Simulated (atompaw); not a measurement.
**A PAW (atompaw) potential for Al, from input to tests**

Aim: build the potential from the settings below, then test how well it stands in for the atom: scattering, ghost states and the plane-wave cutoff that it needs.

The numbers are computed with atompaw 4.2.0.5 (PBEsol, scalar-relativistic, spin-unpolarised reference atom).

## (1) Settings

Typed settings, in words:

* element: aluminium (Al, Z = 13)
* type: PAW
* frozen core: [Ne]
* valence charge: 3
* reference configuration: 3s2 3p1
* partial waves: 3s (bound): rc 2.54 bohr; 3s channel at 3.2 Ry: rc 1.80 bohr; 3p (bound): rc 2.54 bohr; 3p channel at 3.65 Ry: rc 2.54 bohr; 3d channel at 0.05 Ry: rc 2.32 bohr; 3d channel at 2.1 Ry: rc 2.32 bohr
* local potential: vpsmatchnc scheme with l = 3 at 0 Ry, radius 1.74 bohr
* core correction: smooth core density matched at 2.42 bohr
* augmentation charge: sinc compensation charge, radius 2.48 bohr; PAW radius 2.54 bohr; waves and projectors: custom polynom2 7 10 vanderbiltortho

The outer shells as boxes (Hund's rule for the drawing; the calculation is spin-unpolarised):

```
[Ne] core
3s [↑↓]
3p [↑ ][  ][  ]
```

The nodes and maxima of the atom's own shells, from an earlier all-electron run, set the scale for the radii.

All-electron outer shells of the reference configuration (PBEsol, scalar-relativistic, ld1.x):

```
shell  level (eV)  outermost node (bohr)  outermost maximum (bohr)
   2s     -107.85                   0.16                      0.50
   2p      -69.54                      –                      0.43
   3s       -7.71                   0.80                      2.09
   3p       -2.69                   0.82                      2.64
```

## (2) Generation

Al.input reads:

```
Al 13
GGA-PBESOL scalarrelativistic loggrid 1500 logderivrange -3 5 201
3 3 0 0 0 0
3 1 1
0 0 0
c
c
v
c
v
2
2.54 2.48 1.74 2.42
y
3.2
n
y
3.65
n
y
0.05
y
2.1
n
custom polynom2 7 10 vanderbiltortho sinc
3 0 vpsmatchnc
2.54
1.80
2.54
2.54
2.32
2.32
PWSCFOUT
UPFDX 0.0125d0 UPFXMIN -7.d0 UPFZMESH 13.d0
END
```

Command:

```sh
$ atompaw < Al.input > Al.log
```

What the program wrote to the file Al (summary file):

```text
 Completed calculations for Al (AE)

 Exchange-correlation type: GGA, Perdew-Burke-Ernzerhof modified (PBEsol)

 Radial integration grid is logarithmic 
 r0 =   6.0512684E-04 h =   7.8666489E-03   n =      1500 rmax =   8.0000000E+01

 Scalar relativistic calculation

 AEatom converged in  31 iterations
   nz     =  13.00
   delta  =       3.939877014621E-17

 All Electron Orbital energies:         
  n  l      occupancy      energy
  1  0      2.0000000E+00 -1.1082375E+02
  2  0      2.0000000E+00 -7.9266217E+00
  3  0      2.0000000E+00 -5.6704575E-01
  2  1      6.0000000E+00 -5.1110552E+00
  3  1      1.0000000E+00 -1.9768052E-01

 Total energy
   Total                    :     -484.39227473549624

 ---
 Completed calculations for Al (SC)

 Exchange-correlation type: GGA, Perdew-Burke-Ernzerhof modified (PBEsol)

 Radial integration grid is logarithmic 
 r0 =   6.0512684E-04 h =   7.8666489E-03   n =      1500 rmax =   8.0000000E+01

 Scalar relativistic calculation

 SCatom converged in   1 iterations
   nz     =  13.00
   delta  =       3.860402125259E-19

 Valence Electron Orbital energies:         
  n  l      occupancy      energy
   3  0      2.0000000E+00 -5.6704575E-01
   3  1      1.0000000E+00 -1.9768052E-01

 Total energy
   Total                    :     -484.39227473549249
   Valence                  :      -38.21433271620010

 PAW parameters: 
       lmax =            2
         rc =    2.5502840337800681     
        irc =         1062
   rc_shape =    2.4907879986948354     
    rc_vloc =    1.7480427413495316     
    rc_core =    2.4326796280544221     
   Vloc: VPS match (norm-conservation) with l= 3;e=   0.0000E+00
   Projector type: improved polynomial pseudization + Vanderbilt ortho.
   Sinc^2 compensation charge shape zeroed at   2.4908E+00

 Number of basis functions     6
 No.   n  nodes  l      Energy         Cp coeff         Occ
  1    3    2    0   -0.5670458E+00  0.4948023E+03  0.2000000E+01
  2  999    3    0    0.3200000E+01  0.6477109E+02  0.0000000E+00
  3    3    1    1   -0.1976805E+00  0.3108525E+01  0.1000000E+01
  4  999    2    1    0.3650000E+01  0.3336097E+00  0.0000000E+00
  5  999    0    2    0.5000000E-01 -0.2688542E+02  0.0000000E+00
  6  999    1    2    0.2100000E+01 -0.1467143E+00  0.0000000E+00

 Eigenvalues of overlap operator (in the basis of projectors):
    1        7.89899099E-02
    2        6.27653631E-01
    3        3.54407381E+00
    4        3.24534291E+02
    5        6.24819012E+02
    6        3.62206161E+07

 Orbital leakage outside PAW augmentation regions
   orb  is_core?  %out_of_sphere
   1 0    T          -0.00
   2 0    T           0.00
   3 0    F          43.83
   2 1    T           0.02
   3 1    F          68.85

 Summary of PAW energies
   Total valence energy     :    -38.21434376698792
   Smooth energy            :      1.16115619839941
   One center               :    -39.37549996538733
   Smooth kinetic           :      1.11672298466196
   Vloc energy              :     -0.69058569189401
   Smooth exch-corr         :     -1.19311245081895
   One-center xc            :    -34.65512604857863
```

Wall time 2.2 s (1 thread of Intel Xeon Platinum 8559C, shared host).

All-electron and pseudo partial waves u(r) = r·R(r), from the program's wave files:

```tsv
r (bohr)	3s AE	3s PS
0.098	0.1221	0.0334
0.195	-0.0697	0.0667
0.293	-0.2276	0.1006
0.391	-0.2925	0.1349
0.488	-0.2800	0.1693
0.586	-0.2165	0.2047
0.684	-0.1247	0.2407
0.782	-0.0204	0.2773
0.879	0.0846	0.3140
0.977	0.1861	0.3515
1.075	0.2791	0.3891
1.172	0.3611	0.4262
1.270	0.4329	0.4630
1.368	0.4939	0.4989
1.465	0.5442	0.5327
1.563	0.5855	0.5646
1.661	0.6180	0.5934
1.758	0.6420	0.6182
1.856	0.6589	0.6387
1.954	0.6691	0.6540
2.052	0.6735	0.6637
2.149	0.6728	0.6674
2.247	0.6677	0.6655
2.345	0.6589	0.6583
2.442	0.6472	0.6471
2.540	0.6327	0.6327
```

## (3) Logarithmic derivatives

Taken from the files of the generation run. The phase is arctan(r·u′/u) with u = r·R, unwrapped, with energies in Ry. A pole is an energy at which the radial function vanishes at the test radius. The pseudo phase is shifted by a multiple of π to meet the all-electron one at the reference energy. Levels narrower than the energy grid can be missing from the poles. The last column is the largest difference on the grid between −1 and +1 Ry.

```tsv
channel	radius (bohr)	reference (Ry)	poles AE	poles PS	window around the reference with phases within 0.05 rad (Ry)	largest difference near zero (rad)
s	2.55	-0.57	0.84	-2.10, 0.86	above -2.0	0.004
p	2.55	-0.20	1.64	1.63	below 4.4	0.002
d	2.55	0.05	2.41	2.41	the whole range	0.000
```

Phases (rad) along the scan:

```tsv
E (Ry)	s AE	s PS	d AE	d PS
-3.00	1.290	4.426	1.350	1.350
-2.52	1.247	4.374	1.332	1.332
-2.04	1.177	1.283	1.308	1.308
-1.56	1.040	1.055	1.276	1.276
-1.08	0.668	0.676	1.229	1.229
-0.60	-0.492	-0.492	1.153	1.153
-0.12	-1.235	-1.233	1.010	1.010
0.36	-1.462	-1.459	0.644	0.644
0.84	-1.570	-1.568	-0.390	-0.390
1.32	-1.643	-1.641	-1.161	-1.161
1.80	-1.706	-1.704	-1.420	-1.420
2.28	-1.776	-1.774	-1.546	-1.546
2.76	-1.870	-1.870	-1.633	-1.633
3.24	-2.036	-2.036	-1.714	-1.714
3.72	-2.435	-2.430	-1.818	-1.817
4.20	-3.429	-3.396	-2.006	-2.003
4.68	-4.138	-4.110	-2.569	-2.547
```

## (4) Plane-wave convergence, by spherical Bessel functions

A separate test, outside the generator: the pseudo-atom's Hamiltonian at the reference potential is diagonalised in spherical Bessel functions j_l(qr) that vanish at 20 bohr, with q² up to the cutoff.

All-electron valence levels (Ry): 3s -0.5670, 3p -0.1977. The lowest levels of each channel (Ry) by cutoff; the last column sums, over occupied levels, occupation times the distance from the level at 400 Ry. A positive value at high cutoff is not a bound level.

```tsv
cutoff (Ry)	s #1	s #2	p #1	d #1	f #1	Σ f·Δε (mRy)
8	-2.0929	-0.5660	-0.1921	0.0479	0.1031	7.7
10	-2.0933	-0.5660	-0.1956	0.0479	0.1031	4.1
12	-2.0937	-0.5662	-0.1968	0.0479	0.1031	2.5
15	-2.0938	-0.5666	-0.1970	0.0479	0.1031	1.6
18	-2.0939	-0.5669	-0.1971	0.0479	0.1031	0.9
21	-2.0943	-0.5670	-0.1973	0.0479	0.1031	0.5
25	-2.0952	-0.5670	-0.1975	0.0479	0.1031	0.3
400	-2.0976	-0.5671	-0.1977	0.0479	0.1031	0.0
```

The sum stays within 10 mRy from 8 Ry and within 1 mRy from 18 Ry. The sum leaves out empty levels, which can need more. Ghost test: ghost state, bound below the all-electron valence or empty levels of the same l: s at -28.5 eV.

## (5) What came out

| quantity | value |
| --- | --- |
| cutoffs for 10 and 1 mRy, occupied levels | 8 Ry and 18 Ry |
| bound ghosts | s at -28.54 eV |
| largest phase difference near zero energy, channels read | 0.004 rad |
| lowest eigenvalue of the overlap (Bessel basis) | 0.738 (s) |
| share of valence orbitals outside the PAW sphere | 3s 44 %, 3p 69 % |
| UPF file | written |

**Reading.** A bound ghost (s) makes it unfit for use: electrons can fall into a state that the atom doesn't have. By its cutoff, 8 Ry for the looser tolerance, it is soft on the atom at that tolerance. Near zero energy the phases of the channels with partial waves agree within 0.004 rad. The pseudo curves have a pole with no partner nearby in the atom's: s at -2.10 Ry. These are tests on the free atom; a crystal test is still owed.
